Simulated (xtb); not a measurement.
# GFN2-xTB run of C3H6ClSi− (SMILES Cl[SiH-]C1CC1)

Aim: the vertical singlet–triplet gap of C3H6ClSi− at GFN2-xTB, from 2 runs. 

The results are computed with xtb 6.7.1.

3 further runs of the same task are left out: 1 that didn't finish, 2 set aside as unsound or not needed.

## Step 1: The structure to begin with

The species is C3H6ClSi− (11 atoms), meant as a singlet with charge -1. SMILES: `Cl[SiH-]C1CC1`. The coordinates come from a GFN2-xTB relaxation. This is one conformer, not always the lowest.

Bond lengths: Cl1–Si2 2.282 Å, Si2–C3 1.904 Å, C3–C4 1.497 Å, C3–C5 1.497 Å, C4–C5 1.496 Å, Si2–H6 1.499 Å, C3–H7 1.091 Å, C4–H8 1.086 Å, C4–H9 1.083 Å, C5–H10 1.084 Å, C5–H11 1.086 Å. Some angles: Cl1–Si2–C3 98.6°, Si2–C3–C4 118.3°, Si2–C3–C5 115.5°, C4–C3–C5 60.0°, C3–C4–C5 60.0°, C3–C5–C4 60.0°, Cl1–Si2–H6 93.2°, C3–Si2–H6 97.7°, Si2–C3–H7 119.4°, C4–C3–H7 114.6°.

## Step 2: Energy and gradient at GFN2-xTB

input.inp reads:

```
$chrg -1
$spin 0
$end
```

mol.xyz reads:

```xyz
11
start
Cl    -2.42531     1.48755     1.86490
Si    -0.84308     1.63334     0.22640
C     -0.14566    -0.13443     0.34647
C     -0.15812    -0.98626    -0.88428
C      1.12428    -0.37994    -0.40767
H      0.14935     2.30267     1.12942
H     -0.24428    -0.68628     1.28219
H     -0.27307    -2.06235    -0.79711
H     -0.60484    -0.57939    -1.78276
H      1.53656     0.44479    -0.97691
H      1.88419    -1.03970    -0.00064
```

Command:

```bash
xtb --grad --json -I input.inp -- mol.xyz > xtb.out 2> xtb.err
```

What it wrote:

```text
* xtb version 6.7.1
[...]
          :  # basis functions                  38          :
[...]
          :  # electrons                        30          :
[...]
          :  Hamiltonian                  GFN2-xTB          :
[...]
          :  net charge                         -1          :
          :  unpaired electrons                  0          :
[...]
   *** convergence criteria satisfied after 14 iterations ***
[...]
         ::                     SUMMARY                     ::
         :::::::::::::::::::::::::::::::::::::::::::::::::::::
         :: total energy             -15.927997611808 Eh    ::
         :: gradient norm              0.000358613184 Eh/a0 ::
         :: HOMO-LUMO gap              3.459039853156 eV    ::
         ::.................................................::
         :: SCC energy               -16.084090782903 Eh    ::
         :: -> isotropic ES            0.122367323348 Eh    ::
         :: -> anisotropic ES         -0.007445930569 Eh    ::
         :: -> anisotropic XC         -0.006866664323 Eh    ::
         :: -> dispersion             -0.008652736928 Eh    ::
         :: repulsion energy           0.156093171095 Eh    ::
         :: add. restraining           0.000000000000 Eh    ::
         :: total charge              -1.000000000000 e     ::
         :::::::::::::::::::::::::::::::::::::::::::::::::::::
[...]
        15        2.0000           -0.1219550              -3.3186 (HOMO)
        16                          0.0051623               0.1405 (LUMO)
[...]
     #   Z          covCN         q      C6AA      α(0)
     1  17          0.768    -0.689   122.669    16.942
     2  14          2.567     0.226   188.010    30.084
     3   6          3.753    -0.110    22.665     6.789
     4   6          3.812    -0.062    21.681     6.628
     5   6          3.816    -0.058    21.605     6.615
     6   1          0.906    -0.184     9.680     4.867
     7   1          0.924    -0.030     3.637     2.982
     8   1          0.925    -0.025     3.526     2.937
     9   1          0.925    -0.013     3.291     2.837
    10   1          0.925    -0.028     3.603     2.968
    11   1          0.925    -0.026     3.559     2.950
[...]
molecular dipole:
                 x           y           z       tot (Debye)
 q only:        2.536      -1.678      -2.587
   full:        3.072      -2.599      -1.783      11.188
molecular quadrupole (traceless):
[...]
          | TOTAL ENERGY              -15.927997611808 Eh   |
          | GRADIENT NORM               0.000358613184 Eh/α |
          | HOMO-LUMO GAP               3.459039853156 eV   |
           -------------------------------------------------
[...]
```

Standard error:

```text
normal termination of xtb
```

Run time: 0.039 s. Hardware: 1 thread of Arm Neoverse N1, shared host.

## Step 3: The triplet at the same level

mol.xyz reads:

```xyz
11
start
Cl    -2.425310     1.487550     1.864900
Si    -0.843080     1.633340     0.226400
C     -0.145660    -0.134430     0.346470
C     -0.158120    -0.986260    -0.884280
C      1.124280    -0.379940    -0.407670
H      0.149350     2.302670     1.129420
H     -0.244280    -0.686280     1.282190
H     -0.273070    -2.062350    -0.797110
H     -0.604840    -0.579390    -1.782760
H      1.536560     0.444790    -0.976910
H      1.884190    -1.039700    -0.000640
```

Command:

```bash
xtb mol.xyz --grad --json -c -1 -u 2 > run.log
```

What it wrote:

```text
* xtb version 6.7.1
[...]
          :  # basis functions                  38          :
[...]
          :  # electrons                        30          :
[...]
          :  Hamiltonian                  GFN2-xTB          :
[...]
          :  net charge                         -1          :
          :  unpaired electrons                  2          :
[...]
   *** convergence criteria satisfied after 16 iterations ***
[...]
         ::                     SUMMARY                     ::
         :::::::::::::::::::::::::::::::::::::::::::::::::::::
         :: total energy             -15.809879433751 Eh    ::
         :: gradient norm              0.056171679898 Eh/a0 ::
         :: HOMO-LUMO gap              0.940781207865 eV    ::
         ::.................................................::
         :: SCC energy               -15.965972604846 Eh    ::
         :: -> isotropic ES            0.120696276191 Eh    ::
         :: -> anisotropic ES         -0.000177168158 Eh    ::
         :: -> anisotropic XC         -0.001431446457 Eh    ::
         :: -> dispersion             -0.008491487502 Eh    ::
         :: repulsion energy           0.156093171095 Eh    ::
         :: add. restraining           0.000000000000 Eh    ::
         :: total charge              -1.000000000000 e     ::
         :::::::::::::::::::::::::::::::::::::::::::::::::::::
[...]
        16        1.0000            0.0021416               0.0583 (HOMO)
        17                          0.0367147               0.9991 (LUMO)
[...]
     #   Z          covCN         q      C6AA      α(0)
     1  17          0.768    -0.652   121.246    16.844
     2  14          2.567     0.144   192.021    30.404
     3   6          3.753    -0.098    22.435     6.754
     4   6          3.812    -0.063    21.693     6.629
     5   6          3.816    -0.068    21.789     6.643
     6   1          0.906    -0.144     7.385     4.251
     7   1          0.924    -0.044     3.958     3.111
     8   1          0.925    -0.025     3.540     2.942
     9   1          0.925    -0.011     3.264     2.825
    10   1          0.925    -0.011     3.261     2.824
    11   1          0.925    -0.027     3.563     2.952
[...]
molecular dipole:
                 x           y           z       tot (Debye)
 q only:        2.540      -1.612      -2.461
   full:        2.797      -2.366      -1.805      10.381
molecular quadrupole (traceless):
[...]
          | TOTAL ENERGY              -15.809879433751 Eh   |
          | GRADIENT NORM               0.056171679898 Eh/α |
          | HOMO-LUMO GAP               0.940781207865 eV   |
           -------------------------------------------------
[...]
```

Standard error:

```text
normal termination of xtb
```

It took 0.038 s on 1 thread of Arm Neoverse N1, shared host.

## Step 4: Summary of results

At GFN2-xTB:

| quantity | value |
| --- | --- |
| singlet: total energy | -15.92800 Eh |
| singlet: HOMO energy | -3.32 eV |
| singlet: LUMO energy | 0.14 eV |
| singlet: HOMO–LUMO gap | 3.46 eV |
| singlet: dispersion energy | -22.72 kJ/mol |
| singlet: largest force on an atom | 0.009 eV/Å |
| singlet: mean polarisability (D4 model) | 86.6 bohr³ |
| triplet: total energy | -15.80988 Eh |
| triplet: HOMO energy (partly filled) | 0.06 eV |
| triplet: LUMO energy | 1.00 eV |
| triplet: dispersion energy | -22.29 kJ/mol |
| triplet: largest force on an atom | 2.017 eV/Å |
| triplet: mean polarisability (D4 model) | 86.2 bohr³ |
| vertical energy of the triplet above the singlet | 3.214 eV |

The method runs without spin polarisation, so open shells lack the exchange term that lowers high spin: such gaps come out too high and can have the wrong sign. At this shape the triplet lies 3.21 eV (74 kcal/mol) above the singlet. The HOMO (triplet) lies at positive energy, 0.06 eV: the electron is unbound at this level or held by a compact basis; values depend on the basis.
